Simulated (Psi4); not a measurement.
# C5H10O3 (2-hydroxymethyl-1,3-dioxane): HF/3-21G

What is the vertical ionisation energy of C5H10O3 (2-hydroxymethyl-1,3-dioxane) at HF/3-21G? 

Program for the calculation: Psi4 1.11.

2 further runs of the same task are left out: 1 that didn't finish, 1 set aside as unsound or not needed. Runs told in other sessions of the task aren't counted.

## (1) The structure to begin with

The species is C5H10O3 (18 atoms), meant as a singlet with charge 0. SMILES: `OCC1OCCCO1`. Geometry: relaxed at PBE0-D4/def2-TZVP. This is one conformer, not always the lowest.

Some bond lengths: O1–C2 1.403 Å, C2–C3 1.510 Å, C3–O4 1.404 Å, O4–C5 1.414 Å, C5–C6 1.517 Å, C6–C7 1.517 Å, C3–O8 1.393 Å, C7–O8 1.415 Å, O1–H9 0.963 Å, C2–H10 1.098 Å, C2–H11 1.091 Å, C3–H12 1.106 Å, C5–H13 1.091 Å, C5–H14 1.101 Å, C6–H15 1.094 Å, C6–H16 1.093 Å. Some angles: O1–C2–C3 111.2°, C2–C3–O4 107.1°, C2–C3–O8 108.7°, O4–C3–O8 112.1°, C3–O4–C5 111.3°, O4–C5–C6 110.1°, C5–C6–C7 108.8°, C6–C7–O8 110.4°, C3–O8–C7 111.3°, O1–C2–H10 112.3°.

## (2) The energy at HF/3-21G

File calc.py:

```python
import psi4

psi4.set_memory('2200 MB')
psi4.set_num_threads(1)
psi4.core.set_output_file('c5h10o3.out', False)

molecule = psi4.geometry("""
0 1
O      3.098270    -0.218170    -0.050230
C      2.120560     0.555900     0.593490
C      0.745460    -0.042070     0.416360
O      0.500950    -0.114060    -0.964430
C     -0.767410    -0.679510    -1.232810
C     -1.852340     0.122950    -0.539410
C     -1.494580     0.260570     0.928780
O     -0.180720     0.765560     1.071660
H      2.804130    -0.335480    -0.959370
H      2.092140     1.587090     0.217360
H      2.364700     0.583430     1.656300
H      0.703960    -1.066900     0.831300
H     -0.888350    -0.681350    -2.316870
H     -0.784180    -1.723730    -0.883550
H     -2.822770    -0.369180    -0.651410
H     -1.917670     1.115220    -0.993620
H     -2.154890     0.957250     1.446610
H     -1.567250    -0.717540     1.429840
symmetry c1
""")

psi4.set_options(dict(basis='3-21G', puream=True, e_convergence=1e-09, d_convergence=1e-08, scf_type='pk'))

e, wfn = psi4.energy("hf", molecule=molecule, return_wfn=True)
psi4.oeprop(wfn, "DIPOLE", "MULLIKEN_CHARGES", "MAYER_INDICES", title="HF")
print(f'total energy {e:.8f} hartree = {e * 27.211386:.5f} eV')
```

Started as:

```
$ python calc.py
```

c5h10o3.out:

```text
=> Loading Basis Set <=

    Name: 3-21G
    Role: ORBITAL
    Keyword: BASIS

         ---------------------------------------------------------
                                   SCF
                              RHF Reference
                        1 Threads,   2098 MiB Core
         ---------------------------------------------------------

  ==> Geometry <==

    Molecular point group: c1
    Full point group: C1

    Geometry (in Angstrom), charge = 0, multiplicity = 1:

       Center              X                  Y                   Z               Mass
    ------------   -----------------  -----------------  -----------------  -----------------
         O            2.780543567948    -0.293459220225    -0.072959153716    15.994914619570
         C            1.802833567948     0.480610779775     0.570760846284    12.000000000000
         C            0.427733567948    -0.117359220225     0.393630846284    12.000000000000
         O            0.183223567948    -0.189349220225    -0.987159153716    15.994914619570
         C           -1.085136432052    -0.754799220225    -1.255539153716    12.000000000000
         C           -2.170066432052     0.047660779775    -0.562139153716    12.000000000000
         C           -1.812306432052     0.185280779775     0.906050846284    12.000000000000
         O           -0.498446432052     0.690270779775     1.048930846284    15.994914619570
         H            2.486403567948    -0.410769220225    -0.982099153716     1.007825032230
         H            1.774413567948     1.511800779775     0.194630846284     1.007825032230
         H            2.046973567948     0.508140779775     1.633570846284     1.007825032230
         H            0.386233567948    -1.142189220225     0.808570846284     1.007825032230
         H           -1.206076432052    -0.756639220225    -2.339599153716     1.007825032230
         H           -1.101906432052    -1.799019220225    -0.906279153716     1.007825032230
         H           -3.140496432052    -0.444469220225    -0.674139153716     1.007825032230
         H           -2.235396432052     1.039930779775    -1.016349153716     1.007825032230
         H           -2.472616432052     0.881960779775     1.423880846284     1.007825032230
         H           -1.884976432052    -0.792829220225     1.407110846284     1.007825032230

  Running in c1 symmetry.

  Rotational constants: A =      0.14374  B =      0.05019  C =      0.03971 [cm^-1]
  Rotational constants: A =   4309.13522  B =   1504.68744  C =   1190.50262 [MHz]
  Nuclear repulsion =  423.566992192466500

  Charge       = 0
  Multiplicity = 1
  Electrons    = 64
  Nalpha       = 32
  Nbeta        = 32

  ==> Algorithm <==

  SCF Algorithm Type is PK.
  DIIS enabled.
  MOM disabled.
  Fractional occupation disabled.
  Guess Type is SAD.
  Energy threshold   = 1.00e-09
  Density threshold  = 1.00e-08
  Integral threshold = 1.00e-12

  ==> Primary Basis <==

  Basis Set: 3-21G
    Blend: 3-21G
    Number of shells: 60
    Number of basis functions: 92
    Number of Cartesian functions: 92
    Spherical Harmonics?: true
    Max angular momentum: 1

  ==> Integral Setup <==

  Using in-core PK algorithm.
   Calculation information:
      Number of atoms:                  18
      Number of AO shells:              60
      Number of primitives:            102
      Number of atomic orbitals:        92
      Number of basis functions:        92

      Integral cutoff                 1.00e-12
      Number of threads:                 1

  Performing in-core PK
  Using 18305562 doubles for integral storage.
  We computed 1281086 shell quartets total.
  Whereas there are 1675365 unique shell quartets.

  ==> DiskJK: Disk-Based J/K Matrices <==

    J tasked:                  Yes
    K tasked:                  Yes
    wK tasked:                  No
    Memory [MiB]:             1573
    Schwarz Cutoff:          1E-12

  Minimum eigenvalue in the overlap matrix is 9.6883262834E-03.
  Reciprocal condition number of the overlap matrix is 2.0383392342E-03.
    Using symmetric orthogonalization.

  ==> Pre-Iterations <==

  SCF Guess: Superposition of Atomic Densities via on-the-fly atomic UHF (no occupation information).

   -------------------------
    Irrep   Nso     Nmo
   -------------------------
     A         92      92
   -------------------------
    Total      92      92
   -------------------------

  ==> Iterations <==

                        Total Energy        Delta E     RMS |[F,P]|

   @RHF iter SAD:  -416.46814732239608   -4.16468e+02   0.00000e+00
   @RHF iter   1:  -417.27656487893540   -8.08418e-01   5.17300e-03 DIIS/ADIIS
   @RHF iter   2:  -417.38022688543674   -1.03662e-01   2.41598e-03 DIIS/ADIIS
   @RHF iter   3:  -417.39710969722836   -1.68828e-02   4.75886e-04 DIIS/ADIIS
   @RHF iter   4:  -417.39836974255479   -1.26005e-03   9.27932e-05 DIIS
   @RHF iter   5:  -417.39841774460888   -4.80021e-05   2.82103e-05 DIIS
   @RHF iter   6:  -417.39842308943912   -5.34483e-06   6.10733e-06 DIIS
   @RHF iter   7:  -417.39842338541280   -2.95974e-07   2.47436e-06 DIIS
   @RHF iter   8:  -417.39842341792496   -3.25122e-08   4.97491e-07 DIIS
   @RHF iter   9:  -417.39842342016772   -2.24276e-09   1.35700e-07 DIIS
   @RHF iter  10:  -417.39842342030806   -1.40346e-10   4.23451e-08 DIIS
   @RHF iter  11:  -417.39842342032466   -1.65983e-11   1.34539e-08 DIIS
   @RHF iter  12:  -417.39842342032563   -9.66338e-13   4.27846e-09 DIIS
  Energy and wave function converged.

  ==> Post-Iterations <==

    Orbital Energies [Eh]
    ---------------------

    Doubly Occupied:

       1A    -20.472328     2A    -20.469297     3A    -20.433626
       4A    -11.281127     5A    -11.237927     6A    -11.236276
       7A    -11.211286     8A    -11.182488     9A     -1.450525
      10A     -1.365960    11A     -1.349270    12A     -1.093027
      13A     -0.979247    14A     -0.933452    15A     -0.855813
      16A     -0.810777    17A     -0.715885    18A     -0.692765
      19A     -0.683114    20A     -0.646394    21A     -0.631760
      22A     -0.623516    23A     -0.595133    24A     -0.579408
      25A     -0.565220    26A     -0.516078    27A     -0.504543
      28A     -0.484123    29A     -0.468331    30A     -0.432529
      31A     -0.426897    32A     -0.418469

    Virtual:

      33A      0.252581    34A      0.279116    35A      0.285178
      36A      0.303524    37A      0.311493    38A      0.324684
      39A      0.329898    40A      0.333526    41A      0.352307
      42A      0.360626    43A      0.386694    44A      0.393779
      45A      0.426215    46A      0.455093    47A      0.470658
      48A      0.489186    49A      0.523778    50A      0.562272
      51A      0.895711    52A      0.950493    53A      0.957476
      54A      0.969697    55A      0.988247    56A      1.004273
      57A      1.017703    58A      1.022026    59A      1.039450
      60A      1.061914    61A      1.085298    62A      1.140176
      63A      1.187229    64A      1.206542    65A      1.245017
      66A      1.279927    67A      1.300772    68A      1.320177
      69A      1.344431    70A      1.357881    71A      1.367536
      72A      1.392538    73A      1.419143    74A      1.430319
      75A      1.544337    76A      1.736830    77A      1.919788
      78A      1.943160    79A      2.001849    80A      2.037522
      81A      2.082373    82A      2.102106    83A      2.140418
      84A      2.209987    85A      2.226313    86A      2.329112
      87A      2.378404    88A      2.515295    89A      2.700326
      90A      3.437105    91A      3.528032    92A      3.745665

    Final Occupation by Irrep:
              A
    DOCC [    32 ]
    NA   [    32 ]
    NB   [    32 ]

  @RHF Final Energy:  -417.39842342032563

   => Energetics <=

    Nuclear Repulsion Energy =            423.5669921924665005
    One-Electron Energy =               -1411.2376505055251528
    Two-Electron Energy =                 570.2722348927330813
    Total Energy =                       -417.3984234203255710

Computation Completed

Properties will be evaluated at   0.000000,   0.000000,   0.000000 [a0]

Properties computed using the SCF density matrix

 Multipole Moments:

 ------------------------------------------------------------------------------------
     Multipole            Electronic (a.u.)      Nuclear  (a.u.)        Total (a.u.)
 ------------------------------------------------------------------------------------

 L = 1.  Multiply by 2.5417464519 to convert [e a0] to [Debye]
 Dipole X            :          3.4543562           -5.0012200           -1.5468638
 Dipole Y            :          0.8957842           -1.3152874           -0.4195031
 Dipole Z            :          0.1187774           -0.4225727           -0.3037953
 Magnitude           :                                                    1.6312762

 ------------------------------------------------------------------------------------

	total time  =          3 seconds =       0.05 minutes

Properties will be evaluated at   0.000000,   0.000000,   0.000000 [a0]

Properties computed using the HF density matrix

 Multipole Moments:

 ------------------------------------------------------------------------------------
     Multipole            Electronic (a.u.)      Nuclear  (a.u.)        Total (a.u.)
 ------------------------------------------------------------------------------------

 L = 1.  Multiply by 2.5417464519 to convert [e a0] to [Debye]
 Dipole X            :          3.4543562           -5.0012200           -1.5468638
 Dipole Y            :          0.8957842           -1.3152874           -0.4195031
 Dipole Z            :          0.1187774           -0.4225727           -0.3037953
 Magnitude           :                                                    1.6312762

 ------------------------------------------------------------------------------------
  Mulliken Charges: (a.u.)
   Center  Symbol    Alpha    Beta     Spin     Total
       1     O     4.34541  4.34541  0.00000 -0.69082
       2     C     3.03564  3.03564  0.00000 -0.07127
       3     C     2.78999  2.78999  0.00000  0.42003
       4     O     4.34158  4.34158  0.00000 -0.68316
       5     C     3.03648  3.03648  0.00000 -0.07295
       6     C     3.24343  3.24343  0.00000 -0.48686
       7     C     3.03730  3.03730  0.00000 -0.07460
       8     O     4.33565  4.33565  0.00000 -0.67131
       9     H     0.30521  0.30521  0.00000  0.38958
      10     H     0.39673  0.39673  0.00000  0.20654
      11     H     0.38647  0.38647  0.00000  0.22706
      12     H     0.40290  0.40290  0.00000  0.19419
      13     H     0.38376  0.38376  0.00000  0.23248
      14     H     0.40283  0.40283  0.00000  0.19433
      15     H     0.39274  0.39274  0.00000  0.21453
      16     H     0.37740  0.37740  0.00000  0.24521
      17     H     0.38297  0.38297  0.00000  0.23406
      18     H     0.40351  0.40351  0.00000  0.19298

   Total alpha = 32.00000, Total beta = 32.00000, Total charge =  0.00000

  Mayer Bond Indices:

  Irrep: 1 Size: 18 x 18

                 1                   2                   3                   4                   5

    1     0.00000000000000     0.87316515796540     0.02665511179971     0.00288189795573     0.00020519225460
    2     0.87316515796540     0.00000000000000     0.88022275880607    -0.00785869093897     0.00325841081865
    3     0.02665511179971     0.88022275880607     0.00000000000000     0.81284652411095    -0.00894991729061
    4     0.00288189795573    -0.00785869093897     0.81284652411095     0.00000000000000     0.82071628960544
    5     0.00020519225460     0.00325841081865    -0.00894991729061     0.82071628960544     0.00000000000000
    6     0.00026842821374    -0.00030473131191    -0.00976120732477     0.01138635406199     0.88482371541231
    7     0.00232596734872     0.00313925574528    -0.00875282161031    -0.00374394228974    -0.01776646224887
    8     0.00510000347398     0.00135785421457     0.82629403037611     0.02065196895226    -0.00371901299244
    9     0.79325489056513     0.00449730756385    -0.00198296846860     0.02395358802591     0.00080110136220
   10     0.01780769130714     0.88940171466638    -0.00834675284097     0.00373791427990    -0.00003198498130
   11    -0.00062855612259     0.90417277518141    -0.01036886677248     0.00600166003629     0.00162663485127
   12     0.00363922270364    -0.01365605102793     0.86551541152445     0.01746876560566    -0.00518968890606
   13     0.00000448655979     0.00068025336383     0.00449143595134    -0.00337941981841     0.92391865587451
   14     0.00000526536363    -0.00022915090733    -0.00416403505519     0.01476686817456     0.89600244249715
   15     0.00007964367723     0.00015201387780    -0.00069728022410     0.01126499035935    -0.00743404674473
   16     0.00001541993736     0.00005069385956    -0.00008886544429     0.00229891217094    -0.01181782091014
   17     0.00025847729223     0.00060158724748     0.00437619022961     0.00013622439889     0.00404975059143
   18     0.00006884966061    -0.00020891786383    -0.00432705229429     0.00049979894523    -0.00007886806211

                 6                   7                   8                   9                  10

    1     0.00026842821374     0.00232596734872     0.00510000347398     0.79325489056513     0.01780769130714
    2    -0.00030473131191     0.00313925574528     0.00135785421457     0.00449730756385     0.88940171466638
    3    -0.00976120732477    -0.00875282161031     0.82629403037611    -0.00198296846860    -0.00834675284097
    4     0.01138635406199    -0.00374394228974     0.02065196895226     0.02395358802591     0.00373791427990
    5     0.88482371541231    -0.01776646224887    -0.00371901299244     0.00080110136220    -0.00003198498130
    6     0.00000000000000     0.88395538170640     0.01203725753352     0.00045370439214    -0.00005156874153
    7     0.88395538170640     0.00000000000000     0.82569191075160    -0.00007494272024     0.00009821387282
    8     0.01203725753352     0.82569191075160     0.00000000000000    -0.00006800043803     0.00424740793849
    9     0.00045370439214    -0.00007494272024    -0.00006800043803     0.00000000000000    -0.00065701293325
   10    -0.00005156874153     0.00009821387282     0.00424740793849    -0.00065701293325     0.00000000000000
   11     0.00017092771359     0.00009388949630     0.00255875621696     0.00771768102709    -0.00666236830211
   12     0.00020569378028    -0.00511366659992     0.01801647283397    -0.00007714741637     0.00784818492115
   13    -0.01312380357100     0.00402337562081     0.00015240573826     0.00002793625758     0.00000555036088
   14    -0.00672258104184    -0.00007702664620     0.00046730667143     0.00000929308938     0.00010702574364
   15     0.90856725397675    -0.00752409649342     0.01140322961375     0.00011119327253    -0.00001129602613
   16     0.90759079593246    -0.01183935011170     0.00222999340224     0.00000137765252     0.00001236361261
   17    -0.01306144315793     0.92360692677659    -0.00336271847367     0.00000243671406     0.00000076855129
   18    -0.00657172349408     0.89627919520185     0.01480321685647     0.00000350394863     0.00012920181757

                11                  12                  13                  14                  15

    1    -0.00062855612259     0.00363922270364     0.00000448655979     0.00000526536363     0.00007964367723
    2     0.90417277518141    -0.01365605102793     0.00068025336383    -0.00022915090733     0.00015201387780
    3    -0.01036886677248     0.86551541152445     0.00449143595134    -0.00416403505519    -0.00069728022410
    4     0.00600166003629     0.01746876560566    -0.00337941981841     0.01476686817456     0.01126499035935
    5     0.00162663485127    -0.00518968890606     0.92391865587451     0.89600244249715    -0.00743404674473
    6     0.00017092771359     0.00020569378028    -0.01312380357100    -0.00672258104184     0.90856725397675
    7     0.00009388949630    -0.00511366659992     0.00402337562081    -0.00007702664620    -0.00752409649342
    8     0.00255875621696     0.01801647283397     0.00015240573826     0.00046730667143     0.01140322961375
    9     0.00771768102709    -0.00007714741637     0.00002793625758     0.00000929308938     0.00011119327253
   10    -0.00666236830211     0.00784818492115     0.00000555036088     0.00010702574364    -0.00001129602613
   11     0.00000000000000     0.00003723550961     0.00011134100392     0.00009110255432     0.00005522173520
   12     0.00003723550961     0.00000000000000    -0.00004048968698     0.00915033589069    -0.00003914209981
   13     0.00011134100392    -0.00004048968698     0.00000000000000    -0.00733228297639     0.00015270764191
   14     0.00009110255432     0.00915033589069    -0.00733228297639     0.00000000000000    -0.00007386031400
   15     0.00005522173520    -0.00003914209981     0.00015270764191    -0.00007386031400     0.00000000000000
   16     0.00002164136006     0.00064966268438     0.00020034106385     0.00717269379200    -0.00618784023199
   17     0.00001186022475    -0.00005972099723     0.00080741653169     0.00010903177784     0.00014271350192
   18    -0.00001791408954     0.00908114491183     0.00011064395973     0.00230228515053    -0.00008217428462

                16                  17                  18

    1     0.00001541993736     0.00025847729223     0.00006884966061
    2     0.00005069385956     0.00060158724748    -0.00020891786383
    3    -0.00008886544429     0.00437619022961    -0.00432705229429
    4     0.00229891217094     0.00013622439889     0.00049979894523
    5    -0.01181782091014     0.00404975059143    -0.00007886806211
    6     0.90759079593246    -0.01306144315793    -0.00657172349408
    7    -0.01183935011170     0.92360692677659     0.89627919520185
    8     0.00222999340224    -0.00336271847367     0.01480321685647
    9     0.00000137765252     0.00000243671406     0.00000350394863
   10     0.00001236361261     0.00000076855129     0.00012920181757
   11     0.00002164136006     0.00001186022475    -0.00001791408954
   12     0.00064966268438    -0.00005972099723     0.00908114491183
   13     0.00020034106385     0.00080741653169     0.00011064395973
   14     0.00717269379200     0.00010903177784     0.00230228515053
   15    -0.00618784023199     0.00014271350192    -0.00008217428462
   16     0.00000000000000     0.00020727069019     0.00717842817596
   17     0.00020727069019     0.00000000000000    -0.00739274958328
   18     0.00717842817596    -0.00739274958328     0.00000000000000

  Atomic Valences:

 #  #
 Irrep: 1
      1:    1.725107149956056
      2:    3.538442241260334
      3:    3.362961695472620
      4:    1.733629703635968
      5:    3.480414391131312
      6:    3.559862454080124
      7:    3.484321807799972
      8:    1.737862082669468
      9:    0.827973941894512
     10:    0.907635053246591
     11:    0.904993021624049
     12:    0.907436223631361
     13:    0.910810553875299
     14:    0.911584713764211
     15:    0.909879231237647
     16:    0.897695717636012
     17:    0.910434022315865
     18:    0.911776868956639
```

The script printed:

```text
total energy -417.39842342 hartree = -11357.98962 eV
```

Run time: 5.1 s. Hardware: 1 thread of Intel Xeon Platinum 8259CL at 2.50GHz (Skylake/Cascade Lake), shared host; peak memory 0.32 GiB.

(Continued in part 2 of 2.)
